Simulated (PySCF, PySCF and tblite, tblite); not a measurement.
# C5H7BN−: a path driven as rotation about a bond, and NMR exchange

Aim: the barrier and rate of rotation about a bond in C5H7BN− (`Nc1[bH-]cccc1`), and what it does to NMR lines.

Programs: PySCF 2.14.0 with density-fitted response routines of our own, and tblite 0.8.0. All values are computed, except where a source is named. Atoms count from 0 throughout.

## 1. The molecule as given

14 atoms, charge -1, multiplicity 1; geometry from: force field or distance geometry start.

Bonds of the start (Å): B2–C3 1.50, B2–H9 1.17, C1–B2 1.49, C1–C6 1.40, C3–C4 1.40, C3–H10 1.07, C4–C5 1.40, C4–H11 1.08, C5–C6 1.40, C5–H12 1.09, C6–H13 1.08, N0–C1 1.44, N0–H7 1.05, N0–H8 1.04.

## 2. GFN2-xTB relaxation, start minimum

What the job is given:

```
{"job": {"xc": "GFN2-xTB", "basis": "xTB", "kind": "relax"}, "charge": -1, "multiplicity": 1}
N     -0.694200    -2.373400    -1.296200
C     -0.588900    -1.021600    -1.777800
B      0.615400    -0.612200    -2.563300
C      0.653600     0.814000    -3.029500
C     -0.392400     1.674400    -2.684900
C     -1.497600     1.242600    -1.941800
C     -1.584300    -0.079000    -1.490800
H     -1.527300    -2.662800    -0.731900
H      0.041400    -3.083500    -1.497800
H      1.470400    -1.367000    -2.824700
H      1.492400     1.158000    -3.604500
H     -0.352900     2.701700    -3.024700
H     -2.289100     1.944300    -1.692900
H     -2.447400    -0.377300    -0.911100
```

The run is started by

```sh
OMP_NUM_THREADS=1 python ens_run.py task.json out
```

One launch serves the whole session.

Standard output:

```text
step      E/eV     max force
  0    -505.22670    1.708
  1    -505.33421    0.991
  2    -505.37036    0.505
  3    -505.38859    0.358
  4    -505.40020    0.340
  5    -505.41011    0.197
  6    -505.41377    0.150
  7    -505.41616    0.128
  8    -505.41780    0.106
  9    -505.41901    0.094
 10    -505.41990    0.096
 11    -505.42088    0.090
 12    -505.42247    0.124
 13    -505.42544    0.250
 14    -505.43121    0.529
 15    -505.43645    0.791
 16    -505.45018    0.599
 17    -505.47978    0.553
 18    -505.50104    0.984
 19    -505.52924    0.519
 20    -505.55139    0.261
 21    -505.55497    0.173
 22    -505.55790    0.143
 23    -505.56220    0.120
 24    -505.56495    0.119
 25    -505.56741    0.134
 26    -505.56904    0.100
 27    -505.57075    0.113
 28    -505.57233    0.101
 29    -505.57365    0.093
 30    -505.57462    0.082
 31    -505.57547    0.074
 32    -505.57625    0.067
 33    -505.57690    0.062
 34    -505.57736    0.050
 35    -505.57770    0.048
 36    -505.57805    0.046
 37    -505.57847    0.066
 38    -505.57895    0.065
 39    -505.57944    0.048
 40    -505.57988    0.057
 41    -505.58024    0.052
 42    -505.58050    0.036
 43    -505.58070    0.034
 44    -505.58084    0.027
 45    -505.58093    0.019
 46    -505.58100    0.021
 47    -505.58106    0.017
 48    -505.58110    0.015
 49    -505.58114    0.015
 50    -505.58117    0.015
 51    -505.58120    0.011
 52    -505.58122    0.013
 53    -505.58124    0.014
 54    -505.58126    0.016
 55    -505.58128    0.017
 56    -505.58130    0.010
 57    -505.58131    0.007
 58    -505.58131    0.008
 59    -505.58132    0.009
 60    -505.58133    0.008
 61    -505.58134    0.006
 62    -505.58135    0.006
 63    -505.58135    0.007
 64    -505.58136    0.008
 65    -505.58137    0.007
 66    -505.58138    0.007
 67    -505.58139    0.008
 68    -505.58139    0.007
 69    -505.58140    0.007
 70    -505.58140    0.005
 71    -505.58141    0.004
 72    -505.58141    0.004
 73    -505.58141    0.005
 74    -505.58142    0.006
 75    -505.58142    0.007
 76    -505.58143    0.006
 77    -505.58143    0.004
 78    -505.58143    0.002
```

Relaxing gained 0.355 eV and moved the atoms by 0.13 Å on average (rms).

## 3. Relaxed scan, rotation

What the job is given:

```
{"job": {"xc": "GFN2-xTB", "basis": "xTB", "coordinate": [["t", [2, 1, 0, 7], 0.25], ["t", [2, 1, 0, 8], 0.25], ["t", [6, 1, 0, 7], 0.25], ["t", [6, 1, 0, 8], 0.25]], "kind": "drive"}, "charge": -1, "multiplicity": 1}
N     -0.860418    -2.431043    -1.453632
C     -0.614976    -1.066589    -1.864299
B      0.615998    -0.651135    -2.632676
C      0.657138     0.794621    -3.010540
C     -0.377967     1.646435    -2.659347
C     -1.477472     1.199131    -1.944028
C     -1.582669    -0.134472    -1.551805
H     -1.387064    -2.473230    -0.582893
H      0.020802    -2.919525    -1.335663
H      1.499660    -1.428353    -2.890194
H      1.485526     1.254570    -3.563839
H     -0.345265     2.706133    -2.935687
H     -2.270273     1.896922    -1.673858
H     -2.463863    -0.435309    -0.973368
```

Standard output:

```text
point  coordinate     E/eV
  0     12.100     -505.57027
  1     27.000     -505.53862
  2     41.900     -505.49209
  3     56.900     -505.44142
  4     72.100     -505.39981
  5     87.300     -505.38076
  6    102.500     -505.38903
  7    117.700     -505.42482
  8    132.800     -505.47310
  9    147.700     -505.52307
 10    162.600     -505.56116
 11    177.400     -505.57989
```

The highest point is number 5, 4.4 kcal/mol above the first.

## 4. Nudged elastic band, leg 1

The job, as its differences from that of step 3:

```diff
@@ -1,2 +1,2 @@
-{"job": {"xc": "GFN2-xTB", "basis": "xTB", "coordinate": [["t", [2, 1, 0, 7], 0.25], ["t", [2, 1, 0, 8], 0.25], ["t", [6, 1, 0, 7], 0.25], ["t", [6, 1, 0, 8], 0.25]], "kind": "drive"}, "charge": -1, "multiplicity": 1}
+{"job": {"xc": "GFN2-xTB", "basis": "xTB", "kind": "neb"}, "charge": -1, "multiplicity": 1}
 N     -0.860418    -2.431043    -1.453632
```

Standard output:

```text
image   E - E0 / eV
  0       0.0000
  1       0.0459
  2       0.1465
  3       0.2015
  4       0.1499
  5       0.0466
  6       0.0000
```

The highest point is number 3, 4.6 kcal/mol above the first.

## 5. Saddle search, leg 1

What the job is given:

```
{"job": {"xc": "GFN2-xTB", "basis": "xTB", "kind": "saddle"}, "charge": -1, "multiplicity": 1}
N     -0.099112    -2.314978     0.728052
C      0.036651    -0.932433     0.231256
B      1.161279    -0.500562    -0.672458
C      1.127289     0.954816    -1.043843
C      0.126538     1.785066    -0.581761
C     -0.892146     1.313777     0.238062
C     -0.924951    -0.020259     0.627229
H     -1.018678    -2.671514     0.459326
H     -0.102407    -2.292146     1.749797
H      2.015062    -1.245852    -1.052865
H      1.884513     1.428552    -1.679765
H      0.108666     2.846617    -0.853008
H     -1.673149     1.995503     0.574267
H     -1.749554    -0.346587     1.275710
```

Standard output:

```text
step      E/eV     max force
  0    -505.37995   0.0412
  1    -505.38064   0.0060
  2    -505.38064   0.0000
lowest wavenumbers (cm-1): -253.2 192.0 343.2 344.4 421.5 458.3
```

Point group Cs; 1 imaginary mode, 253i cm⁻¹, carried by H7, H8. Steps downhill from it reached both ends.

## 6. Saddle search, other pyramid

What the job is given:

```
{"job": {"xc": "GFN2-xTB", "basis": "xTB", "kind": "saddle"}, "charge": -1, "multiplicity": 1}
N     -0.101837    -2.316749     0.723223
C      0.039692    -0.931738     0.235500
B      1.168724    -0.497701    -0.661702
C      1.128599     0.955143    -1.043835
C      0.123112     1.783460    -0.587383
C     -0.889712     1.314183     0.240003
C     -0.918838    -0.017878     0.635615
H      0.751694    -2.573860     1.223073
H     -0.144577    -2.942431    -0.083727
H      2.023825    -1.243399    -1.038231
H      1.877204     1.428147    -1.690920
H      0.098783     2.842077    -0.869186
H     -1.669681     1.993955     0.583585
H     -1.740779    -0.339174     1.290303
```

Standard output:

```text
step      E/eV     max force
  0    -505.42823   0.4744
  1    -505.44268   0.0110
  2    -505.44269   0.0000
lowest wavenumbers (cm-1): -216.1 195.5 332.5 344.5 421.8 456.3
```

Point group Cs; 1 imaginary mode, 216i cm⁻¹, carried by H7, H8. Steps downhill from it reached both ends.

## 7. DFT refinement, start: PBE0-D3(BJ)/def2-SVP

What the job is given:

```
{"job": {"xc": "PBE0", "basis": "def2-SVP", "kind": "refine"}, "charge": -1, "multiplicity": 1}
N     -0.860418    -2.431043    -1.453632
C     -0.614976    -1.066589    -1.864299
B      0.615998    -0.651135    -2.632676
C      0.657138     0.794621    -3.010540
C     -0.377967     1.646435    -2.659347
C     -1.477472     1.199131    -1.944028
C     -1.582669    -0.134472    -1.551805
H     -1.387064    -2.473230    -0.582893
H      0.020802    -2.919525    -1.335663
H      1.499660    -1.428353    -2.890194
H      1.485526     1.254570    -3.563839
H     -0.345265     2.706133    -2.935687
H     -2.270273     1.896922    -1.673858
H     -2.463863    -0.435309    -0.973368
```

Standard output:

```text
step      E/eV     max force
  0     -7451.87192   1.4835
  1     -7451.92556   0.2388
  2     -7451.92573   0.1497
  3     -7451.92694   0.0311
  4     -7451.92700   0.0361
  5     -7451.92703   0.0071
```

It took 83 s on 1 thread of Intel Xeon Platinum 8259CL at 2.50GHz, shared host; peak memory 0.62 GiB.

Gain 0.055 eV; displacement 0.04 Å root mean square.

DFT refinement, saddle of leg 1: PBE0-D3(BJ)/def2-SVP:

What the job is given:

```
{"job": {"xc": "PBE0", "basis": "def2-SVP", "kind": "refine"}, "charge": -1, "multiplicity": 1}
N     -0.101837    -2.316749     0.723223
C      0.039692    -0.931738     0.235500
B      1.168724    -0.497701    -0.661702
C      1.128599     0.955143    -1.043835
C      0.123112     1.783460    -0.587383
C     -0.889712     1.314183     0.240003
C     -0.918838    -0.017878     0.635615
H     -1.017684    -2.669470     0.438121
H     -0.121408    -2.300857     1.744907
H      2.023825    -1.243399    -1.038231
H      1.877204     1.428147    -1.690920
H      0.098783     2.842077    -0.869186
H     -1.669681     1.993955     0.583585
H     -1.740779    -0.339174     1.290303
```

Standard output:

```text
step      E/eV     max force
  0     -7451.59718   1.1257
  1     -7451.64653   0.1864
  2     -7451.64722   0.0195
  3     -7451.64724   0.0084
```

It took 55 s on 1 thread of Intel Xeon Platinum 8259CL at 2.50GHz, shared host; peak memory 0.61 GiB.

Relaxing gained 0.050 eV and moved the atoms by 0.02 Å on average (rms).

**DFT refinement: PBE0-D3(BJ)/def2-SVP**

What the job is given:

```
{"job": {"xc": "PBE0", "basis": "def2-SVP", "kind": "refine"}, "charge": -1, "multiplicity": 1}
N     -0.126694    -2.307001     0.737594
C      0.050241    -0.927484     0.227134
B      1.175618    -0.486608    -0.669480
C      1.135544     0.962459    -1.050636
C      0.123285     1.780817    -0.586770
C     -0.885528     1.303124     0.240236
C     -0.914466    -0.030574     0.636215
H      0.729420    -2.562931     1.230462
H     -0.163028    -2.929688    -0.070053
H      2.036088    -1.243432    -1.046537
H      1.880825     1.441978    -1.697310
H      0.093695     2.840164    -0.865215
H     -1.665938     1.981410     0.584500
H     -1.722852    -0.368199     1.286179
```

Standard output:

```text
step      E/eV     max force
  0     -7451.73268   1.3226
  1     -7451.78661   0.1915
  2     -7451.78739   0.0379
  3     -7451.78748   0.0046
```

Wall time 56 s (1 thread of Intel Xeon Platinum 8259CL at 2.50GHz, shared host); peak memory 0.61 GiB.

Relaxing gained 0.055 eV and moved the atoms by 0.02 Å on average (rms).

## 8. Shieldings, start: PBE0/pcSseg-1

What the job is given:

```
{"job": {"kind": "nmr", "xc": "PBE0", "basis": "pcSseg-1", "pop": false}, "charge": -1, "multiplicity": 1}
N     -0.857158    -2.432883    -1.445975
C     -0.631488    -1.085275    -1.850249
B      0.609177    -0.652837    -2.625406
C      0.667535     0.798673    -3.012465
C     -0.378246     1.667654    -2.658816
C     -1.490385     1.218508    -1.944146
C     -1.604994    -0.129131    -1.554203
H     -1.318781    -2.491000    -0.539656
H      0.027196    -2.929095    -1.384550
H      1.500724    -1.469439    -2.884570
H      1.508925     1.243317    -3.566011
H     -0.338883     2.732753    -2.935602
H     -2.289362     1.920672    -1.676823
H     -2.505103    -0.433761    -0.993358
```

Standard output:

```text
coarse grid: 11920 points
cycle   1  E = -273.8447530198  dE =  9.491e-01  |g| = 6.269e-01  |ddm| = 3.488e+00
cycle   2  E = -273.8010125112  dE =  4.374e-02  |g| = 7.686e-01  |ddm| = 1.904e+00
cycle   3  E = -273.9694457160  dE = -1.684e-01  |g| = 9.141e-02  |ddm| = 1.127e+00
cycle   4  E = -273.9708799488  dE = -1.434e-03  |g| = 5.255e-02  |ddm| = 1.284e-01
cycle   5  E = -273.9715989059  dE = -7.190e-04  |g| = 1.292e-02  |ddm| = 6.411e-02
cycle   6  E = -273.9716451092  dE = -4.620e-05  |g| = 3.837e-03  |ddm| = 1.718e-02
cycle   7  E = -273.9716488589  dE = -3.750e-06  |g| = 6.528e-04  |ddm| = 3.533e-03
final grid: 115848 points
cycle   8  E = -274.0086828211  dE = -2.522e-05  |g| = 7.840e-03  |ddm| = 3.596e-02
cycle   9  E = -274.0086756905  dE =  7.131e-06  |g| = 9.559e-03  |ddm| = 1.766e-02
cycle  10  E = -274.0086990982  dE = -2.341e-05  |g| = 5.787e-04  |ddm| = 9.338e-03
cycle  11  E = -274.0086991808  dE = -8.261e-08  |g| = 3.035e-04  |ddm| = 1.054e-03
cycle  12  E = -274.0086992073  dE = -2.651e-08  |g| = 9.066e-05  |ddm| = 4.089e-04
cycle  13  E = -274.0086992093  dE = -2.004e-09  |g| = 2.317e-05  |ddm| = 9.722e-05
cycle  14  E = -274.0086992094  dE = -1.240e-10  |g| = 8.130e-06  |ddm| = 2.887e-05
converged SCF energy = -274.0086992094

GIAO shielding tensors (ppm)
atom      isotropic    diamagn.    paramagn.     s11        s22        s33       span
  0 N      187.167     320.722    -133.555    132.591    166.908    262.001    129.410
  1 C       23.481     254.739    -231.258   -100.765     15.850    155.358    256.123
  2 B       81.076     194.268    -113.192     33.946     81.227    128.054     94.109
  3 C       52.902     254.112    -201.210    -80.383     63.628    175.463    255.846
  4 C       56.996     252.726    -195.730    -53.200     61.755    162.432    215.632
  5 C       73.553     253.824    -180.270    -26.646     89.119    158.187    184.833
  6 C       66.371     253.714    -187.343    -28.680     79.972    147.822    176.502
  7 H       29.561      35.263      -5.701     22.643     29.617     36.424     13.782
  8 H       28.759      33.891      -5.132     21.719     29.117     35.441     13.723
  9 H       26.391      31.227      -4.836     24.720     25.199     29.254      4.534
 10 H       24.826      30.600      -5.774     23.215     23.574     27.690      4.475
 11 H       24.830      30.394      -5.564     21.894     25.507     27.089      5.195
 12 H       25.569      32.112      -6.543     22.263     26.650     27.796      5.533
 13 H       25.044      32.892      -7.848     22.217     24.396     28.519      6.303
```

Wall time 23 s (1 thread of Intel Xeon Platinum 8259CL at 2.50GHz, shared host); peak memory 0.74 GiB.

Key values: HOMO -0.03 eV, LUMO 5.35 eV.

## 9. Shieldings: PBE0/pcSseg-1

What the job is given:

```
{"job": {"kind": "nmr", "xc": "PBE0", "basis": "pcSseg-1", "pop": false}, "charge": -1, "multiplicity": 1}
N     -0.130449    -2.313813     0.742024
C      0.038211    -0.947323     0.240795
B      1.169412    -0.490990    -0.664100
C      1.145678     0.967404    -1.059003
C      0.121006     1.796974    -0.589777
C     -0.899205     1.321710     0.244406
C     -0.927126    -0.024623     0.643198
H      0.743011    -2.571509     1.204949
H     -0.132567    -2.931681    -0.071564
H      2.044083    -1.278150    -1.042287
H      1.899570     1.438091    -1.709006
H      0.095108     2.861681    -0.872225
H     -1.683959     2.005060     0.590298
H     -1.736564    -0.378794     1.298612
```

Standard output:

```text
coarse grid: 11920 points
cycle   1  E = -273.8467776238  dE =  9.034e-01  |g| = 6.122e-01  |ddm| = 3.472e+00
cycle   2  E = -273.8139612770  dE =  3.282e-02  |g| = 7.344e-01  |ddm| = 1.905e+00
cycle   3  E = -273.9648444708  dE = -1.509e-01  |g| = 8.450e-02  |ddm| = 1.083e+00
cycle   4  E = -273.9659997326  dE = -1.155e-03  |g| = 5.045e-02  |ddm| = 1.192e-01
cycle   5  E = -273.9666477679  dE = -6.480e-04  |g| = 1.203e-02  |ddm| = 5.926e-02
cycle   6  E = -273.9666894708  dE = -4.170e-05  |g| = 3.704e-03  |ddm| = 1.694e-02
cycle   7  E = -273.9666935157  dE = -4.045e-06  |g| = 2.422e-04  |ddm| = 4.230e-03
final grid: 115848 points
cycle   8  E = -274.0043056806  dE = -2.447e-05  |g| = 7.731e-03  |ddm| = 3.291e-02
cycle   9  E = -274.0042986215  dE =  7.059e-06  |g| = 9.470e-03  |ddm| = 1.923e-02
cycle  10  E = -274.0043217244  dE = -2.310e-05  |g| = 6.516e-04  |ddm| = 1.026e-02
cycle  11  E = -274.0043218235  dE = -9.917e-08  |g| = 3.141e-04  |ddm| = 1.030e-03
cycle  12  E = -274.0043218502  dE = -2.667e-08  |g| = 8.694e-05  |ddm| = 3.734e-04
cycle  13  E = -274.0043218523  dE = -2.054e-09  |g| = 2.168e-05  |ddm| = 1.088e-04
cycle  14  E = -274.0043218524  dE = -1.230e-10  |g| = 6.654e-06  |ddm| = 2.870e-05
converged SCF energy = -274.0043218524

GIAO shielding tensors (ppm)
atom      isotropic    diamagn.    paramagn.     s11        s22        s33       span
  0 N      203.742     313.687    -109.945    167.792    193.188    250.246     82.454
  1 C       26.423     255.348    -228.926   -105.629     38.699    146.198    251.827
  2 B       75.408     193.422    -118.014     25.620     74.152    126.452    100.832
  3 C       51.991     254.234    -202.243    -81.317     62.720    174.571    255.888
  4 C       51.104     253.118    -202.014    -63.166     54.052    162.425    225.591
  5 C       74.678     254.586    -179.908    -23.077     88.844    158.267    181.344
  6 C       47.157     250.273    -203.117    -58.546     58.537    141.479    200.025
  7 H       29.275      31.204      -1.930     23.762     27.105     36.957     13.195
  8 H       29.274      31.204      -1.929     23.761     27.106     36.956     13.195
  9 H       26.228      31.495      -5.267     24.414     25.143     29.127      4.713
 10 H       24.705      31.158      -6.453     22.983     23.290     27.840      4.857
 11 H       24.494      30.868      -6.374     21.517     24.800     27.164      5.647
 12 H       25.503      31.978      -6.475     22.096     26.651     27.763      5.667
 13 H       24.178      31.382      -7.204     22.088     22.943     27.502      5.414
```

Wall time 31 s (1 thread of Intel Xeon Platinum 8259CL at 2.50GHz, shared host); peak memory 0.75 GiB.

This run: HOMO -0.52 eV, LUMO 5.29 eV.

The fields below are evaluated on a grid from the run's orbitals.

Frontier orbitals at PBE0/pcSseg-1, with the share of their density that lies nearest to each atom:

```tsv
orbital	energy (eV)	lies on
HOMO	-0.52	C1, C5 about 21 % each; B2 23 %; C3 16 %
LUMO	5.29	C1, C4 about 21 % each; C3 13 %; C6 9 %
```

ELF in a plane through or near 12 of the atoms.

Values, 10 rows by 14 columns:
```
0.00 0.00 0.00 0.00 0.00 0.00 0.00 0.00 0.00 0.00 0.00 0.00 0.00 0.00
0.00 0.00 0.00 0.00 0.03 0.02 0.00 0.05 0.45 0.15 0.00 0.00 0.00 0.00
0.00 0.00 0.00 0.16 0.99 0.96 0.05 0.70 1.00 1.00 0.16 0.00 0.00 0.00
0.00 0.00 0.00 0.02 0.85 0.80 0.74 0.39 0.99 0.84 0.02 0.00 0.00 0.00
0.00 0.00 0.70 0.93 0.51 0.75 0.71 0.20 0.80 0.10 0.26 0.05 0.00 0.00
0.00 0.02 0.94 1.00 0.43 0.74 0.09 0.54 0.59 0.88 0.33 0.18 0.01 0.00
0.00 0.00 0.01 0.02 0.42 0.78 0.90 0.81 0.34 0.56 0.96 0.68 0.04 0.00
0.00 0.00 0.00 0.44 1.00 0.93 0.12 0.98 0.98 0.03 0.43 0.08 0.00 0.00
0.00 0.00 0.00 0.02 0.70 0.20 0.01 0.80 0.81 0.05 0.00 0.00 0.00 0.00
0.00 0.00 0.00 0.00 0.00 0.00 0.00 0.00 0.00 0.00 0.00 0.00 0.00 0.00
```
The map spans 11.2 Å across and 9.7 Å up, centred on the molecule. Atoms in the plane (x, y in Å): N0 (2.4, -0.4), C1 (1.0, -0.2), B2 (0.3, 1.2), C3 (-1.2, 1.3), C4 (-1.9, 0.1), C5 (-1.3, -1.2), C6 (0.1, -1.3), H9 (1.0, 2.2), H10 (-1.8, 2.2), H11 (-3.0, 0.1), H12 (-1.9, -2.1), H13 (0.6, -2.3).

On the surface of density 0.002 e/bohr³ the electrostatic potential runs from -5.87 V near C3 to -2.54 V near H8.

## 10. Single-point energy, saddle of leg 1: PBE0/pcSseg-1

What the job is given:

```
{"job": {"kind": "sp", "xc": "PBE0", "basis": "pcSseg-1", "pop": false}, "charge": -1, "multiplicity": 1}
N     -0.093501    -2.327830     0.719980
C      0.037488    -0.950822     0.242041
B      1.169907    -0.498445    -0.662230
C      1.139786     0.965990    -1.054341
C      0.120577     1.800543    -0.590369
C     -0.902259     1.327732     0.244604
C     -0.925918    -0.017077     0.639840
H     -1.018655    -2.673109     0.453694
H     -0.131026    -2.310476     1.741820
H      2.045399    -1.271237    -1.045011
H      1.895767     1.432851    -1.704602
H      0.097137     2.864835    -0.874282
H     -1.687668     2.009939     0.591129
H     -1.747034    -0.352894     1.297727
```

Standard output:

```text
coarse grid: 11920 points
cycle   1  E = -273.8348983207  dE =  9.086e-01  |g| = 6.311e-01  |ddm| = 3.471e+00
cycle   2  E = -273.7832415226  dE =  5.166e-02  |g| = 7.885e-01  |ddm| = 2.172e+00
cycle   3  E = -273.9583688158  dE = -1.751e-01  |g| = 1.100e-01  |ddm| = 1.298e+00
cycle   4  E = -273.9608020217  dE = -2.433e-03  |g| = 5.573e-02  |ddm| = 1.535e-01
cycle   5  E = -273.9616243398  dE = -8.223e-04  |g| = 1.054e-02  |ddm| = 6.645e-02
cycle   6  E = -273.9616532995  dE = -2.896e-05  |g| = 3.862e-03  |ddm| = 1.574e-02
cycle   7  E = -273.9616574602  dE = -4.161e-06  |g| = 9.464e-04  |ddm| = 4.531e-03
final grid: 115848 points
cycle   8  E = -273.9995949150  dE = -2.531e-05  |g| = 8.297e-03  |ddm| = 3.704e-02
cycle   9  E = -273.9995840531  dE =  1.086e-05  |g| = 1.060e-02  |ddm| = 2.268e-02
cycle  10  E = -273.9996130184  dE = -2.897e-05  |g| = 1.330e-03  |ddm| = 1.294e-02
cycle  11  E = -273.9996135095  dE = -4.911e-07  |g| = 3.039e-04  |ddm| = 1.625e-03
cycle  12  E = -273.9996135349  dE = -2.535e-08  |g| = 7.430e-05  |ddm| = 3.623e-04
cycle  13  E = -273.9996135364  dE = -1.497e-09  |g| = 2.356e-05  |ddm| = 1.071e-04
cycle  14  E = -273.9996135365  dE = -1.354e-10  |g| = 9.889e-06  |ddm| = 3.302e-05
converged SCF energy = -273.9996135365
```

It took 11 s on 1 thread of Intel Xeon Platinum 8259CL at 2.50GHz, shared host; peak memory 0.61 GiB.

Key values: HOMO -0.52 eV, LUMO 5.09 eV.

(Continued in part 2 of 2.)
